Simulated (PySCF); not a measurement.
**C2H5Cl3Si: core binding energies at several levels of theory**

How much do the core binding energies of C2H5Cl3Si (`[SiH3]CC(Cl)(Cl)Cl`) depend on the level of theory, and what does each level cost?

Programs: PySCF 2.14.0, with density-fitted response routines of our own. Each step states its level of theory. These are calculated values for one molecule in the gas phase, unless marked as measured. Atoms are numbered from 0 throughout.

**1. The molecule as given**

11 atoms, charge 0, multiplicity 1; geometry from: GFN2-xTB. The atoms were then displaced at random by about 0.01 Å, so the start is not that level's minimum.

Bonds of the start (Å): Si0–C1 1.95, C1–C2 1.51, C2–Cl3 1.77, C2–Cl4 1.78, C2–Cl5 1.78, Si0–H6 1.47, Si0–H7 1.46, Si0–H8 1.45, C1–H9 1.08, C1–H10 1.10.

**2. Optimising the geometry at PBE0-D3(BJ)/def2-SVP**

Job settings and geometry (Å):

```
{"job": {"xc": "PBE0", "basis": "def2-SVP", "d3": "d3bj", "grid": 1, "shake": 0.01, "kind": "geom"}, "charge": 0, "multiplicity": 1}
Si     1.551430    -0.200580    -0.170900
C     -0.176990     0.703500    -0.097400
C     -1.314430    -0.235480     0.203020
Cl    -1.211080    -1.640840    -0.870510
Cl    -2.897690     0.545690    -0.002170
Cl    -1.203350    -0.813700     1.885100
H      2.530070     0.882630     0.021420
H      1.698720    -0.767760    -1.503360
H      1.618230    -1.172540     0.897780
H     -0.378050     1.180310    -1.045430
H     -0.178750     1.492940     0.666790
```

The run is started by

```
$ OMP_NUM_THREADS=1 python probes_run.py task.json out
```

One launch serves the whole session: the jobs run in the order shown.

The program printed:

```text
step   0  E = -1748.05495500  max force = 0.024088
step   1  E = -1748.05802615  max force = 0.005000
step   2  E = -1748.05845521  max force = 0.002161
step   3  E = -1748.05850475  max force = 0.000743
step   4  E = -1748.05851329  max force = 0.000260
optimisation converged
```

Run time: 33 s. Hardware: 1 thread of Arm Neoverse V2, shared host; peak memory 0.54 GiB.

Relaxation path:

```csv
step,energy from step 0 (eV),largest force component (eV/Å)
0,0.0000,1.2387
1,-0.0836,0.2571
2,-0.0952,0.1111
3,-0.0966,0.0382
4,-0.0968,0.0134
```

Close pairs (by a distance rule), those that changed most:

```csv
bond,before (Å),after (Å),change (Å)
Si0–C1,1.952,1.907,-0.045
Si0–H8,1.446,1.489,+0.043
Si0–H7,1.456,1.490,+0.035
C1–H9,1.080,1.102,+0.022
Si0–H6,1.472,1.494,+0.022
C2–Cl3,1.771,1.787,+0.015
C2–Cl4,1.777,1.787,+0.010
C1–C2,1.505,1.511,+0.006
```

The next job starts from the end point, and lists it.

```csv
at the end point,value
point group (found at 0.08 Å tolerance),C1
"rotational constants (GHz, main isotopes)","1.859, 1.066, 0.999"
dipole moment (D),1.49
```

**3. Core-electron binding energies: SCAN, X2C**

Job settings and geometry (Å):

```
{"job": {"kind": "xps"}, "charge": 0, "multiplicity": 1}
Si     1.856616    -0.860409    -0.097020
C      0.074781    -0.181259    -0.110117
C     -1.029602    -1.178203     0.154932
Cl    -0.894132    -2.561008    -0.968720
Cl    -2.627423    -0.412311    -0.077916
Cl    -0.938968    -1.784810     1.828297
H      2.753790     0.317136     0.104996
H      2.178398    -1.492199    -1.407950
H      2.061768    -1.838613     1.006737
H     -0.105941     0.262599    -1.102632
H     -0.018757     0.629928     0.629027
```

Level: delta-SCF UKS SCAN, pcX-2 on the ionised atom, pcseg-1 elsewhere, spin-free X2C.

The program printed:

```text
ground state, core basis on atom 0 (Si), 167 functions
  cycle   1  E = -1753.71543668  |g| = 5.18e-01
  cycle   2  E = -1753.56815450  |g| = 9.53e-01
  cycle   3  E = -1753.77718543  |g| = 1.48e-01
  cycle   4  E = -1753.78251856  |g| = 4.53e-02
  cycle   5  E = -1753.78305345  |g| = 1.19e-02
  cycle   6  E = -1753.78309273  |g| = 2.25e-03
  cycle   7  E = -1753.78309462  |g| = 4.97e-04
  E(ground) = -1753.78606918 Eh
hole in Si 1s of atom 0
  cycle   1  E = -1684.84552881  |g| = 4.35e+00
  cycle   2  E = -1684.80741399  |g| = 2.18e+00
  cycle   3  E = -1685.49349860  |g| = 7.87e-01
  cycle   4  E = -1685.86116249  |g| = 2.65e-01
  cycle   5  E = -1685.89726492  |g| = 1.11e-01
  cycle   6  E = -1685.90326719  |g| = 4.93e-02
  cycle   7  E = -1685.90414113  |g| = 2.68e-02
  cycle   8  E = -1685.90452417  |g| = 4.10e-03
  cycle   9  E = -1685.90453458  |g| = 1.03e-03
  cycle  10  E = -1685.90453540  |g| = 2.49e-04
  E(ion) = -1685.91447248 Eh   <S^2> = 0.7524   hole on atom = 1.000   binding energy = 1846.880 eV
hole in Si 2p of atom 0
  cycle   1  E = -1749.50390049  |g| = 1.23e+00
  cycle   2  E = -1749.35462409  |g| = 1.10e+00
  cycle   3  E = -1749.78700860  |g| = 2.44e-01
  cycle   4  E = -1749.82321304  |g| = 8.85e-02
  cycle   5  E = -1749.82657271  |g| = 4.92e-02
  cycle   6  E = -1749.82780527  |g| = 1.76e-02
  cycle   7  E = -1749.82794915  |g| = 5.37e-03
  cycle   8  E = -1749.82796365  |g| = 1.18e-03
  cycle   9  E = -1749.82796672  |g| = 2.78e-04
  E(ion) = -1749.84110599 Eh   <S^2> = 0.7524   hole on atom = 1.002   binding energy = 107.348 eV
  2p3/2 = 107.132 eV   2p1/2 = 107.755 eV
ground state, core basis on atom 1 (C), 156 functions
  cycle   1  E = -1753.69034542  |g| = 6.13e-02
  cycle   2  E = -1753.69032374  |g| = 2.83e-02
  cycle   3  E = -1753.69041008  |g| = 2.29e-02
  cycle   4  E = -1753.69053256  |g| = 7.28e-03
  cycle   5  E = -1753.69054566  |g| = 1.39e-03
  cycle   6  E = -1753.69054545  |g| = 1.77e-04
  E(ground) = -1753.73495965 Eh
hole in C 1s of atom 1
  cycle   1  E = -1742.40890871  |g| = 1.52e+00
  cycle   2  E = -1741.35045198  |g| = 2.05e+00
  cycle   3  E = -1742.87839310  |g| = 4.72e-01
  cycle   4  E = -1742.90526657  |g| = 4.19e-01
  cycle   5  E = -1742.98756532  |g| = 6.36e-02
  cycle   6  E = -1742.98916475  |g| = 1.42e-02
  cycle   7  E = -1742.98927251  |g| = 5.35e-03
  cycle   8  E = -1742.98929515  |g| = 1.66e-03
  cycle   9  E = -1742.98929697  |g| = 1.10e-03
  cycle  10  E = -1742.98929803  |g| = 4.39e-04
  E(ion) = -1743.03086884 Eh   <S^2> = 0.7697   hole on atom = 1.000   binding energy = 291.273 eV
ground state, core basis on atom 2 (C), 156 functions
  cycle   1  E = -1753.69610366  |g| = 6.24e-02
  cycle   2  E = -1753.69564169  |g| = 5.07e-02
  cycle   3  E = -1753.69584471  |g| = 4.33e-02
  cycle   4  E = -1753.69630209  |g| = 6.17e-03
  cycle   5  E = -1753.69631226  |g| = 1.12e-03
  cycle   6  E = -1753.69631242  |g| = 1.58e-04
  E(ground) = -1753.73971923 Eh
hole in C 1s of atom 2
  cycle   1  E = -1742.25121259  |g| = 1.52e+00
  cycle   2  E = -1735.57920074  |g| = 3.40e+00
  cycle   3  E = -1742.62832343  |g| = 5.37e-01
  cycle   4  E = -1742.80270139  |g| = 2.84e-01
  cycle   5  E = -1742.84117360  |g| = 1.38e-01
  cycle   6  E = -1742.84955083  |g| = 3.66e-02
  cycle   7  E = -1742.85037480  |g| = 9.82e-03
  cycle   8  E = -1742.85046507  |g| = 4.72e-03
  cycle   9  E = -1742.85049421  |g| = 2.52e-03
  cycle  10  E = -1742.85050675  |g| = 1.21e-03
  cycle  11  E = -1742.85050784  |g| = 6.92e-04
  cycle  12  E = -1742.85050789  |g| = 1.96e-04
  E(ion) = -1742.88520811 Eh   <S^2> = 0.7998   hole on atom = 1.000   binding energy = 295.366 eV
ground state, core basis on atom 3 (Cl), 167 functions
  cycle   1  E = -1753.87410649  |g| = 4.86e-01
  cycle   2  E = -1753.87423877  |g| = 5.02e-02
  cycle   3  E = -1753.87412288  |g| = 4.40e-02
  cycle   4  E = -1753.87440634  |g| = 1.35e-02
  cycle   5  E = -1753.87444558  |g| = 4.34e-03
  cycle   6  E = -1753.87445246  |g| = 7.70e-04
  cycle   7  E = -1753.87445167  |g| = 9.70e-05
  E(ground) = -1753.90559667 Eh
hole in Cl 1s of atom 3
  cycle   1  E = -1648.64871012  |g| = 5.47e+00
  cycle   2  E = -1648.11145751  |g| = 2.47e+00
  cycle   3  E = -1648.30230206  |g| = 1.66e+00
  cycle   4  E = -1649.83705845  |g| = 3.67e-01
  cycle   5  E = -1649.84101720  |g| = 3.43e-01
  cycle   6  E = -1649.89984177  |g| = 4.78e-02
  cycle   7  E = -1649.90099858  |g| = 1.71e-02
  cycle   8  E = -1649.90116923  |g| = 5.66e-03
  cycle   9  E = -1649.90118441  |g| = 1.62e-03
  cycle  10  E = -1649.90118793  |g| = 6.51e-04
  cycle  11  E = -1649.90118844  |g| = 2.24e-04
  E(ion) = -1649.93836929 Eh   <S^2> = 0.7529   hole on atom = 1.000   binding energy = 2829.092 eV
hole in Cl 2p of atom 3
  cycle   1  E = -1745.78388289  |g| = 1.70e+00
  cycle   2  E = -1744.86491419  |g| = 1.69e+00
  cycle   3  E = -1745.87601814  |g| = 7.97e-01
  cycle   4  E = -1746.21468351  |g| = 2.85e-01
  cycle   5  E = -1746.24933321  |g| = 1.20e-01
  cycle   6  E = -1746.25628001  |g| = 3.02e-02
  cycle   7  E = -1746.25678370  |g| = 9.94e-03
  cycle   8  E = -1746.25683365  |g| = 3.07e-03
  cycle   9  E = -1746.25683955  |g| = 6.97e-04
  cycle  10  E = -1746.25683869  |g| = 2.46e-04
  E(ion) = -1746.29430183 Eh   <S^2> = 0.7526   hole on atom = 1.001   binding energy = 207.114 eV
  2p3/2 = 206.510 eV   2p1/2 = 208.165 eV
```

It took 35 s on 1 thread of Arm Neoverse V2, shared host; peak memory 0.61 GiB.

Binding energies by hole, beside the orbital energy of the ground state; the difference holds orbital relaxation and, for a density functional, its self-interaction error:

```csv
hole,stands for,environment,ΔSCF (eV; 2p as the shell's mean),−ε (eV),⟨S²⟩
Si1s on Si0,Si0,"silicon bonded to C, 3 H",1846.88,1793.7,0.752
Si2p on Si0,Si0,"silicon bonded to C, 3 H",107.34,96.5,0.752
C1s on C1,C1,sp3 CH2 bonded to Si,291.27,274.6,0.770
C1s on C2,C2,fully substituted sp3 carbon bonded to 3 Cl,295.37,279.1,0.800
Cl1s on Cl3,"Cl3, Cl4, Cl5",chlorine bonded to C,2829.09,2764.3,0.753
Cl2p on Cl3,"Cl3, Cl4, Cl5",chlorine bonded to C,207.06,194.1,0.753
```

Each hole run stands for the others of its class of like atoms.

With the spin-orbit splitting: Si0 2p3/2 107.13, 2p1/2 107.76 eV; Cl3 2p3/2 206.51, 2p1/2 208.16 eV. The table gives each 2p level as the mean over the whole 2p shell (two parts 2p3/2, one part 2p1/2), which differs a little from the single hole in the log.

**4. Core-electron binding energies: B3LYP, X2C**

Same as in step 3 but for these lines:

```diff
@@ -1,2 +1,2 @@
-{"job": {"kind": "xps"}, "charge": 0, "multiplicity": 1}
+{"job": {"kind": "xps", "xc": "B3LYP"}, "charge": 0, "multiplicity": 1}
 Si     1.856616    -0.860409    -0.097020
```

With the program's defaults for keys left out, this is: delta-SCF UKS B3LYP, pcX-2 on the ionised atom, pcseg-1 elsewhere, spin-free X2C.

The program printed:

```text
ground state, core basis on atom 0 (Si), 167 functions
  cycle   1  E = -1753.63642233  |g| = 5.88e-01
  cycle   2  E = -1753.42461076  |g| = 1.15e+00
  cycle   3  E = -1753.72333409  |g| = 9.79e-02
  cycle   4  E = -1753.72532366  |g| = 4.49e-02
  cycle   5  E = -1753.72583280  |g| = 8.91e-03
  cycle   6  E = -1753.72585475  |g| = 9.04e-04
  cycle   7  E = -1753.72585575  |g| = 1.85e-04
  E(ground) = -1753.72550203 Eh
hole in Si 1s of atom 0
  cycle   1  E = -1684.82668428  |g| = 4.39e+00
  cycle   2  E = -1685.18548729  |g| = 1.99e+00
  cycle   3  E = -1685.75011656  |g| = 5.37e-01
  cycle   4  E = -1685.88447090  |g| = 1.82e-01
  cycle   5  E = -1685.90322015  |g| = 5.25e-02
  cycle   6  E = -1685.90455714  |g| = 1.85e-02
  cycle   7  E = -1685.90469659  |g| = 7.52e-03
  cycle   8  E = -1685.90472829  |g| = 9.65e-04
  cycle   9  E = -1685.90472922  |g| = 2.19e-04
  E(ion) = -1685.90438180 Eh   <S^2> = 0.7519   hole on atom = 1.000   binding energy = 1845.507 eV
hole in Si 2p of atom 0
  cycle   1  E = -1749.45464073  |g| = 1.22e+00
  cycle   2  E = -1749.47889136  |g| = 9.60e-01
  cycle   3  E = -1749.76992297  |g| = 1.42e-01
  cycle   4  E = -1749.78077488  |g| = 6.21e-02
  cycle   5  E = -1749.78249062  |g| = 3.04e-02
  cycle   6  E = -1749.78294379  |g| = 7.61e-03
  cycle   7  E = -1749.78297526  |g| = 1.24e-03
  cycle   8  E = -1749.78297673  |g| = 4.68e-04
  E(ion) = -1749.78265955 Eh   <S^2> = 0.7524   hole on atom = 1.002   binding energy = 107.290 eV
  2p3/2 = 107.074 eV   2p1/2 = 107.693 eV
ground state, core basis on atom 1 (C), 156 functions
  cycle   1  E = -1753.65979733  |g| = 4.44e-02
  cycle   2  E = -1753.65974858  |g| = 2.43e-02
  cycle   3  E = -1753.65980354  |g| = 2.07e-02
  cycle   4  E = -1753.65990973  |g| = 5.02e-03
  cycle   5  E = -1753.65991293  |g| = 7.69e-04
  cycle   6  E = -1753.65991294  |g| = 7.05e-05
  E(ground) = -1753.65950178 Eh
hole in C 1s of atom 1
  cycle   1  E = -1742.38512823  |g| = 1.52e+00
  cycle   2  E = -1741.58962178  |g| = 1.92e+00
  cycle   3  E = -1742.89068010  |g| = 3.72e-01
  cycle   4  E = -1742.91183282  |g| = 3.11e-01
  cycle   5  E = -1742.95667913  |g| = 3.93e-02
  cycle   6  E = -1742.95736074  |g| = 8.13e-03
  cycle   7  E = -1742.95739763  |g| = 1.77e-03
  cycle   8  E = -1742.95740131  |g| = 7.07e-04
  cycle   9  E = -1742.95740267  |g| = 4.27e-04
  E(ion) = -1742.95708166 Eh   <S^2> = 0.7601   hole on atom = 1.000   binding energy = 291.228 eV
ground state, core basis on atom 2 (C), 156 functions
  cycle   1  E = -1753.66327976  |g| = 5.08e-02
  cycle   2  E = -1753.66270201  |g| = 5.88e-02
  cycle   3  E = -1753.66343687  |g| = 2.02e-02
  cycle   4  E = -1753.66352517  |g| = 4.83e-03
  cycle   5  E = -1753.66353258  |g| = 3.33e-04
  E(ground) = -1753.66351069 Eh
hole in C 1s of atom 2
  cycle   1  E = -1742.22518236  |g| = 1.53e+00
  cycle   2  E = -1737.52554908  |g| = 3.24e+00
  cycle   3  E = -1742.69810378  |g| = 4.04e-01
  cycle   4  E = -1742.79688375  |g| = 1.76e-01
  cycle   5  E = -1742.81485016  |g| = 5.18e-02
  cycle   6  E = -1742.81609652  |g| = 1.23e-02
  cycle   7  E = -1742.81620533  |g| = 4.86e-03
  cycle   8  E = -1742.81623100  |g| = 1.96e-03
  cycle   9  E = -1742.81623835  |g| = 9.45e-04
  cycle  10  E = -1742.81623882  |g| = 4.39e-04
  E(ion) = -1742.81623087 Eh   <S^2> = 0.7711   hole on atom = 1.000   binding energy = 295.170 eV
ground state, core basis on atom 3 (Cl), 167 functions
  cycle   1  E = -1753.84499221  |g| = 2.65e-01
  cycle   2  E = -1753.84501537  |g| = 5.27e-02
  cycle   3  E = -1753.84473622  |g| = 5.30e-02
  cycle   4  E = -1753.84527913  |g| = 1.63e-02
  cycle   5  E = -1753.84533974  |g| = 2.46e-03
  cycle   6  E = -1753.84534256  |g| = 3.44e-04
  E(ground) = -1753.84514228 Eh
hole in Cl 1s of atom 3
  cycle   1  E = -1648.71059050  |g| = 5.52e+00
  cycle   2  E = -1648.95831927  |g| = 2.26e+00
  cycle   3  E = -1649.46417066  |g| = 1.00e+00
  cycle   4  E = -1649.86433363  |g| = 4.49e-01
  cycle   5  E = -1649.94946608  |g| = 1.93e-01
  cycle   6  E = -1649.96607113  |g| = 2.98e-02
  cycle   7  E = -1649.96654122  |g| = 9.87e-03
  cycle   8  E = -1649.96659414  |g| = 2.14e-03
  cycle   9  E = -1649.96659509  |g| = 6.32e-04
  cycle  10  E = -1649.96659446  |g| = 1.33e-04
  E(ion) = -1649.96637691 Eh   <S^2> = 0.7513   hole on atom = 1.000   binding energy = 2826.685 eV
hole in Cl 2p of atom 3
  cycle   1  E = -1745.77516686  |g| = 1.66e+00
  cycle   2  E = -1745.61041058  |g| = 1.38e+00
  cycle   3  E = -1746.13197522  |g| = 4.53e-01
  cycle   4  E = -1746.22595582  |g| = 2.05e-01
  cycle   5  E = -1746.24394551  |g| = 6.35e-02
  cycle   6  E = -1746.24593109  |g| = 1.15e-02
  cycle   7  E = -1746.24600195  |g| = 2.84e-03
  cycle   8  E = -1746.24600600  |g| = 1.06e-03
  cycle   9  E = -1746.24600641  |g| = 2.30e-04
  E(ion) = -1746.24578250 Eh   <S^2> = 0.7534   hole on atom = 1.001   binding energy = 206.789 eV
  2p3/2 = 206.065 eV   2p1/2 = 207.724 eV
```

Run time: 54 s. Hardware: 1 thread of Arm Neoverse V2, shared host; peak memory 0.74 GiB.

The holes in one table. −ε is the ground-state orbital energy:

```csv
hole,stands for,environment,ΔSCF (eV; 2p as the shell's mean),−ε (eV),⟨S²⟩
Si1s on Si0,Si0,"silicon bonded to C, 3 H",1845.51,1803.2,0.752
Si2p on Si0,Si0,"silicon bonded to C, 3 H",107.28,99.1,0.752
C1s on C1,C1,sp3 CH2 bonded to Si,291.23,277.9,0.760
C1s on C2,C2,fully substituted sp3 carbon bonded to 3 Cl,295.17,282.4,0.771
Cl1s on Cl3,"Cl3, Cl4, Cl5",chlorine bonded to C,2826.69,2772.7,0.751
Cl2p on Cl3,"Cl3, Cl4, Cl5",chlorine bonded to C,206.62,196.9,0.753
```

Each hole run stands for the others of its class of like atoms.

With the spin-orbit splitting: Si0 2p3/2 107.07, 2p1/2 107.69 eV; Cl3 2p3/2 206.06, 2p1/2 207.72 eV. The table gives each 2p level as the mean over the whole 2p shell (two parts 2p3/2, one part 2p1/2), which differs a little from the single hole in the log.

**5. X-ray photoelectron lines: PBE0, X2C**

Same as in step 4 but for these lines:

```diff
@@ -1,2 +1,2 @@
-{"job": {"kind": "xps", "xc": "B3LYP"}, "charge": 0, "multiplicity": 1}
+{"job": {"kind": "xps", "xc": "PBE0"}, "charge": 0, "multiplicity": 1}
 Si     1.856616    -0.860409    -0.097020
```

Level: delta-SCF UKS PBE0, pcX-2 on the ionised atom, pcseg-1 elsewhere, spin-free X2C.

The program printed:

```text
ground state, core basis on atom 0 (Si), 167 functions
  cycle   1  E = -1752.88858733  |g| = 5.88e-01
  cycle   2  E = -1752.70103793  |g| = 1.10e+00
  cycle   3  E = -1752.97731972  |g| = 7.66e-02
  cycle   4  E = -1752.97844064  |g| = 3.94e-02
  cycle   5  E = -1752.97883197  |g| = 7.04e-03
  cycle   6  E = -1752.97884540  |g| = 6.86e-04
  cycle   7  E = -1752.97884636  |g| = 1.73e-04
  E(ground) = -1752.97907669 Eh
hole in Si 1s of atom 0
  cycle   1  E = -1684.11087563  |g| = 4.38e+00
  cycle   2  E = -1684.59673778  |g| = 1.85e+00
  cycle   3  E = -1685.08096834  |g| = 4.56e-01
  cycle   4  E = -1685.17539119  |g| = 1.48e-01
  cycle   5  E = -1685.18805496  |g| = 3.72e-02
  cycle   6  E = -1685.18873258  |g| = 1.28e-02
  cycle   7  E = -1685.18879827  |g| = 5.30e-03
  cycle   8  E = -1685.18881312  |g| = 7.15e-04
  cycle   9  E = -1685.18881361  |g| = 2.16e-04
  E(ion) = -1685.18903951 Eh   <S^2> = 0.7520   hole on atom = 1.000   binding energy = 1844.661 eV
hole in Si 2p of atom 0
  cycle   1  E = -1748.72060030  |g| = 1.22e+00
  cycle   2  E = -1748.79827421  |g| = 8.79e-01
  cycle   3  E = -1749.03844904  |g| = 1.24e-01
  cycle   4  E = -1749.04657944  |g| = 5.21e-02
  cycle   5  E = -1749.04782391  |g| = 2.40e-02
  cycle   6  E = -1749.04810656  |g| = 5.98e-03
  cycle   7  E = -1749.04812514  |g| = 1.13e-03
  cycle   8  E = -1749.04812609  |g| = 4.57e-04
  E(ion) = -1749.04837674 Eh   <S^2> = 0.7530   hole on atom = 1.002   binding energy = 106.960 eV
  2p3/2 = 106.744 eV   2p1/2 = 107.360 eV
ground state, core basis on atom 1 (C), 156 functions
  cycle   1  E = -1752.91417033  |g| = 5.90e-02
  cycle   2  E = -1752.91413697  |g| = 2.07e-02
  cycle   3  E = -1752.91409456  |g| = 2.47e-02
  cycle   4  E = -1752.91424712  |g| = 3.68e-03
  cycle   5  E = -1752.91425046  |g| = 4.51e-04
  E(ground) = -1752.91441875 Eh
hole in C 1s of atom 1
  cycle   1  E = -1741.65695356  |g| = 1.52e+00
  cycle   2  E = -1741.03784908  |g| = 1.78e+00
  cycle   3  E = -1742.17021322  |g| = 3.50e-01
  cycle   4  E = -1742.19656744  |g| = 2.61e-01
  cycle   5  E = -1742.22845523  |g| = 3.46e-02
  cycle   6  E = -1742.22899737  |g| = 6.84e-03
  cycle   7  E = -1742.22902465  |g| = 1.81e-03
  cycle   8  E = -1742.22902774  |g| = 7.20e-04
  cycle   9  E = -1742.22902858  |g| = 3.91e-04
  E(ion) = -1742.22925598 Eh   <S^2> = 0.7634   hole on atom = 1.000   binding energy = 290.758 eV
ground state, core basis on atom 2 (C), 156 functions
  cycle   1  E = -1752.91980888  |g| = 6.56e-02
  cycle   2  E = -1752.91936316  |g| = 5.47e-02
  cycle   3  E = -1752.91984316  |g| = 3.13e-02
  cycle   4  E = -1752.92007387  |g| = 5.04e-03
  cycle   5  E = -1752.92007854  |g| = 3.22e-04
  E(ground) = -1752.92062156 Eh
hole in C 1s of atom 2
  cycle   1  E = -1741.49518080  |g| = 1.53e+00
  cycle   2  E = -1738.85763381  |g| = 2.80e+00
  cycle   3  E = -1742.00285545  |g| = 3.90e-01
  cycle   4  E = -1742.07005612  |g| = 1.65e-01
  cycle   5  E = -1742.08387072  |g| = 3.20e-02
  cycle   6  E = -1742.08447531  |g| = 1.16e-02
  cycle   7  E = -1742.08458135  |g| = 4.80e-03
  cycle   8  E = -1742.08462386  |g| = 2.19e-03
  cycle   9  E = -1742.08463530  |g| = 9.76e-04
  cycle  10  E = -1742.08463450  |g| = 3.35e-04
  E(ion) = -1742.08515038 Eh   <S^2> = 0.7798   hole on atom = 1.000   binding energy = 294.848 eV
ground state, core basis on atom 3 (Cl), 167 functions
  cycle   1  E = -1753.10003246  |g| = 3.25e-01
  cycle   2  E = -1753.10002352  |g| = 4.64e-02
  cycle   3  E = -1753.09965554  |g| = 5.49e-02
  cycle   4  E = -1753.10029675  |g| = 1.25e-02
  cycle   5  E = -1753.10033077  |g| = 1.69e-03
  cycle   6  E = -1753.10033333  |g| = 2.45e-04
  E(ground) = -1753.10055503 Eh
hole in Cl 1s of atom 3
  cycle   1  E = -1647.98658024  |g| = 5.51e+00
  cycle   2  E = -1648.42637977  |g| = 2.11e+00
  cycle   3  E = -1648.90192211  |g| = 8.34e-01
  cycle   4  E = -1649.17012687  |g| = 3.77e-01
  cycle   5  E = -1649.23294009  |g| = 1.49e-01
  cycle   6  E = -1649.24290800  |g| = 2.22e-02
  cycle   7  E = -1649.24317970  |g| = 6.90e-03
  cycle   8  E = -1649.24320336  |g| = 1.65e-03
  cycle   9  E = -1649.24320551  |g| = 4.42e-04
  E(ion) = -1649.24339316 Eh   <S^2> = 0.7514   hole on atom = 1.000   binding energy = 2826.097 eV
hole in Cl 2p of atom 3
  cycle   1  E = -1745.03610039  |g| = 1.66e+00
  cycle   2  E = -1745.00588022  |g| = 1.25e+00
  cycle   3  E = -1745.43056749  |g| = 3.72e-01
  cycle   4  E = -1745.49247981  |g| = 1.74e-01
  cycle   5  E = -1745.50564578  |g| = 5.19e-02
  cycle   6  E = -1745.50698548  |g| = 8.12e-03
  cycle   7  E = -1745.50702118  |g| = 2.22e-03
  cycle   8  E = -1745.50702423  |g| = 8.68e-04
  cycle   9  E = -1745.50702451  |g| = 2.03e-04
  E(ion) = -1745.50720345 Eh   <S^2> = 0.7540   hole on atom = 1.001   binding energy = 206.626 eV
  2p3/2 = 205.907 eV   2p1/2 = 207.561 eV
```

Wall time 53 s (1 thread of Arm Neoverse V2, shared host); peak memory 0.67 GiB.

The holes in one table. −ε is the ground-state orbital energy:

```csv
hole,stands for,environment,ΔSCF (eV; 2p as the shell's mean),−ε (eV),⟨S²⟩
Si1s on Si0,Si0,"silicon bonded to C, 3 H",1844.66,1807.0,0.752
Si2p on Si0,Si0,"silicon bonded to C, 3 H",106.95,99.9,0.753
C1s on C1,C1,sp3 CH2 bonded to Si,290.76,279.3,0.763
C1s on C2,C2,fully substituted sp3 carbon bonded to 3 Cl,294.85,283.9,0.780
Cl1s on Cl3,"Cl3, Cl4, Cl5",chlorine bonded to C,2826.10,2777.8,0.751
Cl2p on Cl3,"Cl3, Cl4, Cl5",chlorine bonded to C,206.46,198.2,0.754
```

Each hole run stands for the others of its class of like atoms.

With the spin-orbit splitting: Si0 2p3/2 106.74, 2p1/2 107.36 eV; Cl3 2p3/2 205.91, 2p1/2 207.56 eV. The table gives each 2p level as the mean over the whole 2p shell (two parts 2p3/2, one part 2p1/2), which differs a little from the single hole in the log.

(Continued in part 2 of 3.)
